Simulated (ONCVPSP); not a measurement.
# Molybdenum: generating and testing an ONCV potential

Do these settings give a usable potential? It is generated, then checked for transferability, scattering, ghosts and hardness.

The numbers are computed with ONCVPSP 4.0.1 (PBE, fully relativistic, spin-unpolarised reference atom).

### Step 1. Starting point

Typed settings, in words:

* element: molybdenum (Mo, Z = 42)
* type: optimised norm-conserving Vanderbilt (ONCV)
* frozen core: [Ar] 3d10 4s2
* valence charge: 12
* reference configuration: 4p6 4d5 5s1
* partial waves: 5s: rc 3.05 bohr, ncon 3, nbas 6, qcut 2.1 1/bohr, 2 projectors, debl 1.1 Ha; 4p: rc 1.30 bohr, ncon 4, nbas 7, qcut 5.9 1/bohr, 2 projectors, debl 1.7 Ha; 4d: rc 2.30 bohr, ncon 4, nbas 9, qcut 5.5 1/bohr, 2 projectors, debl 1.1 Ha
* local potential: polynomial inside 1.10 bohr (lpopt 5, dvloc0 0 Ha)
* core correction: polynomial model core, fcfact 0.4

### Step 2. Generation

Mo.dat

```
# ATOM AND REFERENCE CONFIGURATION
# atsym  z   nc   nv     iexc    psfile
  Mo 42.00    7    3        4      upf
#
#   n    l    f
    1    0    2.00
    2    0    2.00
    2    1    6.00
    3    0    2.00
    3    1    6.00
    3    2   10.00
    4    0    2.00
    4    1    6.00
    4    2    5.00
    5    0    1.00
#
# PSEUDOPOTENTIAL AND OPTIMIZATION
# lmax
    2
#
#   l,   rc,      ep,       ncon, nbas, qcut
    0    3.05    0.00    3    6    2.10
    1    1.30    0.00    4    7    5.90
    2    2.30    0.00    4    9    5.50
#
# LOCAL POTENTIAL
# lloc, lpopt,  rc(5),   dvloc0
    4    5    1.10    0.00
#
# VANDERBILT-KLEINMAN-BYLANDER PROJECTORs
# l, nproj, debl
    0    2    1.10
    1    2    1.70
    2    2    1.10
#
# MODEL CORE CHARGE
# icmod, fcfact, rcfact
    1    0.40    0.00
#
# LOG DERIVATIVE ANALYSIS
# epsh1, epsh2, depsh
   -3.00    5.00    0.02
#
# OUTPUT GRID
# rlmax, drl
    6.00    0.01
#
# TEST CONFIGURATIONS
# ncnf
    4
# nvcnf
#   n    l    f
    3
    4    1    6.00
    4    2    5.00
    5    0    0.00
#
    3
    4    1    6.00
    4    2    4.00
    5    0    0.00
#
    3
    4    1    6.00
    4    2    3.00
    5    0    0.00
#
    3
    4    1    5.00
    4    2    5.00
    5    0    1.00
#
```

On the command line:

```console
$ oncvpspr.x < Mo.dat > Mo.out
```

The output, Mo.out (without the consistency checks and plot data):

```text
ONCVPSP  (Optimized Norm-Conservinng Vanderbilt PSeudopotential)
relativistic version 4.0.1

#   n    l    f        energy (Ha)
    1    0    2.00    -7.2811972D+02
    2    0    2.00    -1.0281411D+02
    2    1    6.00    -9.0664646D+01    -9.4580721D+01
    3    0    2.00    -1.7501427D+01
    3    1    6.00    -1.3724076D+01    -1.4368806D+01
    3    2   10.00    -8.0659938D+00    -8.1880527D+00
    4    0    2.00    -2.3635524D+00
    4    1    6.00    -1.3849074D+00    -1.4761221D+00
    4    2    5.00    -1.3499471D-01    -1.4248651D-01
    5    0    1.00    -1.5018118D-01

Reference configufation results
  iterations    29
  all-electron total energy (Ha)   -4.04920217D+03

Begin loop to  construct optimized pseudo wave functions
and semi-local pseudopoentials for all angular momenta

   Wellstate for l =  0  n =  7 kap= -1
     eigenvalue =   0.9498
     asymptotic potential =   1.4498
     half-point radius =  6.5241

Calculating optimized projector #   1

 for l=   0

    Fraction of norm inside rc  0.387619
    Optimizing pswf for qcut=   2.10 a_B^-1,  ecut=   2.20 Ha
    Residual kinetic energy error=  9.93D-04 Ha

    Energy error per electron        Cutoff
         Ha          eV             Ha
         0.01000     0.27211        1.21
         0.00100     0.02721        2.42
         0.00010     0.00272        8.56
         0.00001     0.00027       15.08

Calculating optimized projector #   2

 for l=   0

    Fraction of norm inside rc  0.150812
    Optimizing pswf for qcut=   2.10 a_B^-1,  ecut=   2.20 Ha
    Residual kinetic energy error=  2.61D-02 Ha

    Energy error per electron        Cutoff
         Ha          eV             Ha
         0.01000     0.27211        2.63
         0.00100     0.02721        6.01
         0.00010     0.00272       12.01
         0.00001     0.00027       14.52

   Wellstate for l =  1  n =  5 kap= -2
     eigenvalue =   0.3151
     asymptotic potential =   0.8151
     half-point radius =  3.6772

Calculating optimized projector #   1

 for l=   1

    Fraction of norm inside rc  0.598112
    Optimizing pswf for qcut=   5.90 a_B^-1,  ecut=  17.43 Ha
    Residual kinetic energy error=  6.98D-03 Ha

    Energy error per electron        Cutoff
         Ha          eV             Ha
         0.01000     0.27211       14.48
         0.00100     0.02721       67.77
         0.00010     0.00272       86.30
         0.00001     0.00027      114.89

Calculating optimized projector #   2

 for l=   1

    Fraction of norm inside rc  0.077158
    Optimizing pswf for qcut=   5.90 a_B^-1,  ecut=  17.43 Ha
    Residual kinetic energy error=  1.90D-03 Ha

    Energy error per electron        Cutoff
         Ha          eV             Ha
         0.01000     0.27211        7.93
         0.00100     0.02721       20.47
         0.00010     0.00272       59.94
         0.00001     0.00027      113.05

   Wellstate for l =  1  n =  5 kap=  1
     eigenvalue =   0.2239

Calculating optimized projector #   1

 for l=   1

    Fraction of norm inside rc  0.626163
    Optimizing pswf for qcut=   5.90 a_B^-1,  ecut=  17.43 Ha
    Residual kinetic energy error=  6.45D-03 Ha

    Energy error per electron        Cutoff
         Ha          eV             Ha
         0.01000     0.27211       11.24
         0.00100     0.02721       67.80
         0.00010     0.00272       86.48
         0.00001     0.00027      115.79

Calculating optimized projector #   2

 for l=   1

    Fraction of norm inside rc  0.075590
    Optimizing pswf for qcut=   5.90 a_B^-1,  ecut=  17.43 Ha
    Residual kinetic energy error=  1.73D-03 Ha

    Energy error per electron        Cutoff
         Ha          eV             Ha
         0.01000     0.27211        8.24
         0.00100     0.02721       20.27
         0.00010     0.00272       49.01
         0.00001     0.00027      109.57

   Wellstate for l =  2  n =  6 kap= -3
     eigenvalue =   0.9650
     asymptotic potential =   1.4650
     half-point radius =  5.9468

Calculating optimized projector #   1

 for l=   2

    Fraction of norm inside rc  0.699173
    Optimizing pswf for qcut=   5.51 a_B^-1,  ecut=  15.16 Ha
    Residual kinetic energy error=  7.09D-05 Ha

    Energy error per electron        Cutoff
         Ha          eV             Ha
         0.01000     0.27211       10.20
         0.00100     0.02721       12.76
         0.00010     0.00272       14.84
         0.00001     0.00027       50.43

Calculating optimized projector #   2

 for l=   2

    Fraction of norm inside rc  0.103647
    Optimizing pswf for qcut=   5.51 a_B^-1,  ecut=  15.16 Ha
    Residual kinetic energy error=  1.46D-04 Ha

    Energy error per electron        Cutoff
         Ha          eV             Ha
         0.01000     0.27211       10.20
         0.00100     0.02721       13.14
         0.00010     0.00272       16.25
         0.00001     0.00027       40.47

   Wellstate for l =  2  n =  6 kap=  2
     eigenvalue =   0.9575

Calculating optimized projector #   1

 for l=   2

    Fraction of norm inside rc  0.710420
    Optimizing pswf for qcut=   5.51 a_B^-1,  ecut=  15.16 Ha
    Residual kinetic energy error=  7.62D-05 Ha

    Energy error per electron        Cutoff
         Ha          eV             Ha
         0.01000     0.27211       10.26
         0.00100     0.02721       12.81
         0.00010     0.00272       14.91
         0.00001     0.00027       51.00

Calculating optimized projector #   2

 for l=   2

    Fraction of norm inside rc  0.103543
    Optimizing pswf for qcut=   5.51 a_B^-1,  ecut=  15.16 Ha
    Residual kinetic energy error=  1.55D-04 Ha

    Energy error per electron        Cutoff
         Ha          eV             Ha
         0.01000     0.27211       10.25
         0.00100     0.02721       13.20
         0.00010     0.00272       16.44
         0.00001     0.00027       41.89

Construct Vanderbilt / Kleinmman-Bylander projectors

B matrix Hermiticity error, ll=  0  kap= -1
   1   2   -3.6344D-05

  Orthonormal projector coefficients  6.8889E+00  5.9948E-01

B matrix Hermiticity error, ll=  1  kap= -2
   1   2    1.9115D-04

  Orthonormal projector coefficients  1.0591E+01  3.4027E+00

B matrix Hermiticity error, ll=  1  kap=  1
   1   2    2.0459D-04

  Orthonormal projector coefficients  1.0431E+01  3.2977E+00

B matrix Hermiticity error, ll=  2  kap= -3
   1   2   -6.5216D-05

  Orthonormal projector coefficients  5.5305E+00 -1.1831E+00

B matrix Hermiticity error, ll=  2  kap=  2
   1   2   -6.6216D-05

  Orthonormal projector coefficients  5.7163E+00 -1.1833E+00

 Orthonormal scalar projector coefficients, l =  1
  1.0527E+01  3.3648E+00  1.3240E-02  2.9433E-04

 Orthonormal spin-orbit projector coefficients, l =  1
  5.1602E-01 -4.6474E-01  1.4173E-01 -1.6245E-02

 Orthonormal scalar projector coefficients, l =  2
  5.6044E+00 -1.1828E+00  1.6646E-04 -4.4024E-06

 Orthonormal spin-orbit projector coefficients, l =  2
 -9.5524E-02  1.5576E-02  5.9259E-03 -2.4488E-04

Model core correction analysis
  based on d2Exc/dn_idn_j

d2excae - all-electron derivatives

   -2.152464D-02   -1.237051D-02   -1.741630D-03
   -1.239704D-02   -1.243379D-02   -4.966780D-03
   -1.832947D-03   -5.476552D-03   -6.230733D-03

d2excps - pseudofunction derivatives with no core correction

   -3.642399D-02   -1.875839D-02   -2.435397D-03
   -1.879805D-02   -1.881033D-02   -7.048732D-03
   -2.570750D-03   -7.805162D-03   -7.996095D-03

rms 2nd derivative error    6.309852E-03

Polynomial model core charge

d2excps - pseudofunction derivatives with core correction

   -2.780634D-02   -1.632186D-02   -2.270707D-03
   -1.636066D-02   -1.759714D-02   -6.879787D-03
   -2.403968D-03   -7.624531D-03   -7.862429D-03

rms 2nd derivative error    3.479868E-03

Pseudoatom total energy  -46.705490

Diagnostic tests using Vanderbilt-Kleinman-Bylander pseudopotentials
  relativistic with J = L +/- 1/2 projectors

   l  kap   rcore       rmatch      e in        delta e    norm test   slope test

   0  -1   3.0529281   3.1456216  -0.1501812   0.0000155   1.0000420   1.0007536
   0  -1   3.0529281   3.1456216   0.9498188  -0.0000058   1.0001386   1.0001386

   1  -2   1.3055795   1.3452197  -1.3849074  -0.0000274   1.0001211   1.0001686
   1   1   1.3055795   1.3452197  -1.4761221  -0.0000011   1.0001305   1.0001347
   1  -2   1.3055795   1.3452197   0.3150926  -0.0000000   1.0003192   1.0003192
   1   1   1.3055795   1.3452197   0.2983506   0.0000008   1.0003292   1.0003292

   2  -3   2.3046845   2.3746597  -0.1349947  -0.0000018   1.0000494   1.0000584
   2   2   2.3046845   2.3746597  -0.1424865   0.0000002   1.0000537   1.0000447
   2  -3   2.3046845   2.3746597   0.9650053   0.0000067   1.0001404   1.0001404
   2   2   2.3046845   2.3746597   0.9624556   0.0000078   1.0001388   1.0001388

Diagnostic tests using Vanderbilt-Kleinman-Bylander pseudopotentials
  relativistic with scalar and spin-orbit non-local projectors

   l  kap   rcore       rmatch      e in        delta e    norm test   slope test

   0  -1   3.0529281   3.1456216  -0.1501812   0.0000155   1.0000420   1.0007536
   0  -1   3.0529281   3.1456216   0.9498188  -0.0000058   1.0001386   1.0001386

   1  -2   1.3055795   1.3452197  -1.3849074  -0.0000908   1.0001207   1.0000923
   1   1   1.3055795   1.3452197  -1.4761221  -0.0000663   1.0001308   1.0000681
   1  -2   1.3055795   1.3452197   0.3150926  -0.0000894   1.0003131   1.0003131
   1   1   1.3055795   1.3452197   0.2983506  -0.0000838   1.0003220   1.0003220

   2  -3   2.3046845   2.3746597  -0.1349947  -0.0000464   1.0000900   0.9999126
   2   2   2.3046845   2.3746597  -0.1424865  -0.0000457   1.0000972   0.9999068
   2  -3   2.3046845   2.3746597   0.9650053  -0.0001183   1.0001214   1.0001214
   2   2   2.3046845   2.3746597   0.9624556  -0.0001162   1.0001181   1.0001181

Ghost test for J = L + 1/2

 Testing for bound ghosts
   n   l    E NL Schr. Eq   E Basis Diag.   E Cutoff

       0                       -5.318199     13.42  WARNING - GHOST(-)
   1   0       -0.150166       -0.148753     13.42

   2   1       -1.384935       -1.383985    130.27

   3   2       -0.134997       -0.133621     83.46

 Testing for highly-localized positive-energy ghosts
       l    <radius>/rc     E Basis Diag.   E Cutoff

       0        0.624289        2.018117     13.42  WARNING - GHOST(+)

Ghost test for J = L - 1/2

 Testing for bound ghosts
   n   l    E NL Schr. Eq   E Basis Diag.   E Cutoff

       0                       -5.318199     13.42  WARNING - GHOST(-)
   1   0       -0.150166       -0.148753     13.42

   2   1       -1.476123       -1.475418    130.27

   3   2       -0.142486       -0.141262     83.46

 Testing for highly-localized positive-energy ghosts
       l    <radius>/rc     E Basis Diag.   E Cutoff

       0        0.624289        2.018117     13.42  WARNING - GHOST(+)

Test configuration 0

   n   l kap    f        eae           eps        diff
   1   0  -1  2.0000 -728.11971771
   2   0  -1  2.0000 -102.81411169
   2   1  -2  4.0000  -90.66464609
   2   1   1  2.0000  -94.58072088
   3   0  -1  2.0000  -17.50142694
   3   1  -2  4.0000  -13.72407619
   3   1   1  2.0000  -14.36880617
   3   2  -3  6.0000   -8.06599381
   3   2   2  4.0000   -8.18805275
   4   0  -1  2.0000   -2.36355244
   4   1  -2  4.0000   -1.38490739   -1.38493483   -2.74E-05
   4   1   1  2.0000   -1.47612212   -1.47612326   -1.14E-06
   4   2  -3  3.0000   -0.13499471   -0.13499655   -1.85E-06
   4   2   2  2.0000   -0.14248651   -0.14248630    2.02E-07
   5   0  -1  1.0000   -0.15018118   -0.15016569    1.55E-05

    Total energies and differences
      AE_ref= -4.04920217E+03  AE_tst= -4.04920217E+03  dif=  0.00E+00
      PS_ref= -4.67054895E+01  PS_tst= -4.67054895E+01  dif=  0.00E+00
      PSP excitation error=  0.00E+00

Test configuration 1

   n   l kap    f        eae           eps        diff
   1   0  -1  2.0000 -728.36873317
   2   0  -1  2.0000 -103.05906700
   2   1  -2  4.0000  -90.90983340
   2   1   1  2.0000  -94.82598719
   3   0  -1  2.0000  -17.74736291
   3   1  -2  4.0000  -13.96999670
   3   1   1  2.0000  -14.61471453
   3   2  -3  6.0000   -8.31160840
   3   2   2  4.0000   -8.43365903
   4   0  -1  2.0000   -2.61219716
   4   1  -2  4.0000   -1.63497993   -1.63393712    1.04E-03
   4   1   1  2.0000   -1.72589805   -1.72474147    1.16E-03
   4   2  -3  3.0000   -0.37956763   -0.37988967   -3.22E-04
   4   2   2  2.0000   -0.38747596   -0.38780073   -3.25E-04
   5   0  -1  0.0000   -0.36114926   -0.36114926    0.00E+00

    Total energies and differences
      AE_ref= -4.04920217E+03  AE_tst= -4.04894892E+03  dif=  2.53E-01
      PS_ref= -4.67054895E+01  PS_tst= -4.64520062E+01  dif=  2.53E-01
      PSP excitation error= -2.34E-04

Test configuration 2

   n   l kap    f        eae           eps        diff
   1   0  -1  2.0000 -728.80435183
   2   0  -1  2.0000 -103.49918411
   2   1  -2  4.0000  -91.34964394
   2   1   1  2.0000  -95.26570715
   3   0  -1  2.0000  -18.18531639
   3   1  -2  4.0000  -14.40792366
   3   1   1  2.0000  -15.05270793
   3   2  -3  6.0000   -8.74998093
   3   2   2  4.0000   -8.87205803
   4   0  -1  2.0000   -3.03983833
   4   1  -2  4.0000   -2.05556006   -2.05463137    9.29E-04
   4   1   1  2.0000   -2.14804572   -2.14693071    1.12E-03
   4   2  -3  2.4000   -0.76160649   -0.76158807    1.84E-05
   4   2   2  1.6000   -0.77081129   -0.77074934    6.19E-05
   5   0  -1  0.0000   -0.65045740   -0.65045740    0.00E+00

    Total energies and differences
      AE_ref= -4.04920217E+03  AE_tst= -4.04838076E+03  dif=  8.21E-01
      PS_ref= -4.67054895E+01  PS_tst= -4.58836133E+01  dif=  8.22E-01
      PSP excitation error= -4.58E-04

Test configuration 3

   n   l kap    f        eae           eps        diff
   1   0  -1  2.0000 -729.32414555
   2   0  -1  2.0000 -104.02596460
   2   1  -2  4.0000  -91.87603042
   2   1   1  2.0000  -95.79197061
   3   0  -1  2.0000  -18.70627714
   3   1  -2  4.0000  -14.92878958
   3   1   1  2.0000  -15.57376775
   3   2  -3  6.0000   -9.27172139
   3   2   2  4.0000   -9.39387183
   4   0  -1  2.0000   -3.53757171
   4   1  -2  4.0000   -2.54230592   -2.54074684    1.56E-03
   4   1   1  2.0000   -2.63722949   -2.63536013    1.87E-03
   4   2  -3  1.8000   -1.20485596   -1.20302843    1.83E-03
   4   2   2  1.2000   -1.21540709   -1.21343679    1.97E-03
   5   0  -1  0.0000   -0.98093058   -0.98093058    0.00E+00

    Total energies and differences
      AE_ref= -4.04920217E+03  AE_tst= -4.04739804E+03  dif=  1.80E+00
      PS_ref= -4.67054895E+01  PS_tst= -4.49016911E+01  dif=  1.80E+00
      PSP excitation error=  3.33E-04

Test configuration 4

   n   l kap    f        eae           eps        diff
   1   0  -1  2.0000 -728.63940177
   2   0  -1  2.0000 -103.30579481
   2   1  -2  4.0000  -91.15897717
   2   1   1  2.0000  -95.07576478
   3   0  -1  2.0000  -17.98590662
   3   1  -2  4.0000  -14.20840341
   3   1   1  2.0000  -14.85346024
   3   2  -3  6.0000   -8.54920120
   3   2   2  4.0000   -8.67136181
   4   0  -1  2.0000   -2.79766698
   4   1  -2  3.3333   -1.80574871   -1.81457355   -8.82E-03
   4   1   1  1.6667   -1.89995043   -1.90939975   -9.45E-03
   4   2  -3  3.0000   -0.50142034   -0.50162779   -2.07E-04
   4   2   2  2.0000   -0.51075377   -0.51090757   -1.54E-04
   5   0  -1  1.0000   -0.41149564   -0.41013380    1.36E-03

    Total energies and differences
      AE_ref= -4.04920217E+03  AE_tst= -4.04758472E+03  dif=  1.62E+00
      PS_ref= -4.67054895E+01  PS_tst= -4.50835791E+01  dif=  1.62E+00
      PSP excitation error= -4.45E-03
```

Wall time 7.2 s (1 thread, shared host).

Densities times 4π (e/bohr³); a dash where the program caps the true core:

```csv
r (bohr),pseudo valence,true core,model core
0.152,0.4686,–,40.8
0.458,4.124,–,30.5
0.762,7.326,13.39,10.92
1.068,7.271,2.588,2.588
1.372,4.12,0.7592,0.7592
1.678,1.893,0.2024,0.2024
1.982,0.8573,0.05065,0.05065
2.288,0.4339,0.01213,0.01213
2.592,0.2466,0.002895,0.002895
2.898,0.1503,0.0006817,0.0006817
3.202,0.09562,0.0001621,0.0001621
3.508,0.0622,3.829e-05,3.829e-05
3.812,0.04114,9.181e-06,9.181e-06
```

### Step 3. The configuration tests of the same run

The tests as a table, with energies relative to 4p6 4d5 5s1.

| valence configuration | charge | ΔE all-electron (eV) | error AE − PS (meV) |
| --- | --- | --- | --- |
| 4p6 4d5 5s0 | +1 | 6.891 | -6.4 |
| 4p6 4d4 5s0 | +2 | 22.352 | -12 |
| 4p6 4d3 5s0 | +3 | 49.093 | +9.1 |
| 4p5 4d5 5s1 | +1 | 44.013 | -121 |

### Step 4. Logarithmic derivatives

Taken from the files of the generation run. The phase is arctan(r·R′/R) of the radial function R, unwrapped, with energies in Ha. A pole is an energy at which the radial function vanishes at the test radius. The pseudo phase is shifted by a multiple of π to meet the all-electron one at the reference energy. Levels narrower than the energy grid can be missing from the poles. n/a: a narrow level or a reset projector energy made the automatic matching unsafe. The last column is the largest difference on the grid between −0.5 and +0.5 Ha.

| channel | radius (bohr) | reference (Ha) | poles AE | poles PS | window around the reference with phases within 0.05 rad (Ha) | largest difference near zero (rad) |
| --- | --- | --- | --- | --- | --- | --- |
| s | 3.09 | -0.15 | 0.61, 3.79 | 0.61, 2.00, 4.38 | n/a | n/a |
| p3/2 | 1.32 | -1.38 | 1.62 | 1.62 | the whole range | 0.000 |
| p1/2 | 1.32 | -1.48 | 1.35 | 1.35 | the whole range | 0.000 |
| d5/2 | 2.33 | -0.13 | 0.29, 4.19 | 0.29, 4.41 | the whole range | 0.000 |
| d3/2 | 2.33 | -0.14 | 0.28, 4.16 | 0.28, 4.39 | the whole range | 0.000 |

Phases (rad) along the scan:

```csv
E (Ha),s AE,s PS,p1/2 AE,p1/2 PS
-2.98,1.405,-1.735,0.120,0.120
-2.54,1.382,-1.753,-0.359,-0.359
-2.10,-1.775,-1.780,-0.766,-0.767
-1.66,-1.818,-1.821,-1.034,-1.034
-1.22,-1.893,-1.895,-1.203,-1.203
-0.78,-2.084,-2.086,-1.315,-1.315
-0.34,-3.153,-3.154,-1.395,-1.395
0.10,-4.446,-4.447,-1.454,-1.454
0.54,-4.688,-4.688,-1.502,-1.502
0.98,-4.821,-4.821,-1.542,-1.542
1.42,-5.024,-5.037,-1.576,-1.576
1.86,-6.243,-7.411,-1.608,-1.608
2.30,-7.530,-9.368,-1.637,-1.637
2.74,-7.716,-10.724,-1.667,-1.667
3.18,-7.791,-10.867,-1.697,-1.698
3.62,-7.838,-10.930,-1.729,-1.730
4.06,-7.878,-10.971,-1.765,-1.767
4.50,-7.922,-11.005,-1.807,-1.811
4.94,-7.989,-11.040,-1.858,-1.865
```

### Step 5. Convergence and ghost test

Read off the output, the cutoffs (Ha) at which the residual kinetic energy of the hardest occupied pseudo-wave falls to 1 and 0.1 mHa per electron: 68 Ha and 86 Ha.

The program's own ghost test: GHOST(-) flagged for s at -144.7 eV; GHOST(+) flagged for s at 54.9 eV.

Cutoff (Ha) at which the first wave of each channel reaches a given error (Ha per electron):

```csv
error,s,p,d
1.0e-02,1.2,14.5,10.2
3.2e-03,1.7,32.9,11.5
1.0e-03,2.4,67.8,12.8
3.2e-04,4.6,78.8,13.8
1.0e-04,8.6,86.3,14.8
3.2e-05,10.4,92.6,21.2
1.0e-05,15.1,114.9,50.4
```

### Step 6. Outcome

```
                                                quantity                      value
  cutoffs for 1 and 0.1 mHa per electron, occupied waves            68 Ha and 86 Ha
                                            bound ghosts            s at -144.72 eV
                                          GHOST(+) flags                 s at 55 eV
                            largest test error (AE − PS)  -121 meV, for 4p5 4d5 5s1
largest phase difference near zero energy, channels read                  0.000 rad
 rms error of d²Exc/dn², without and with the model core          6.31 and 3.48 mHa
```

A bound ghost (s) makes it unfit for use: electrons can fall into a state that the atom doesn't have. The worst unpolarised test, 4p5 4d5 5s1, is off by 121 meV on 44.0 eV; by total energies transferability rates as fair for so large an energy. By its cutoff, 68 Ha for the looser tolerance, it is very hard. At the looser tolerance the 4p wave is the slowest; 4d needs 13 Ha. Near zero energy the phases of the channels with partial waves that could be evaluated agree within 0.001 rad. The program also flags highly localised states, GHOST(+) (s). These are tests on the free atom; a crystal test is still owed.
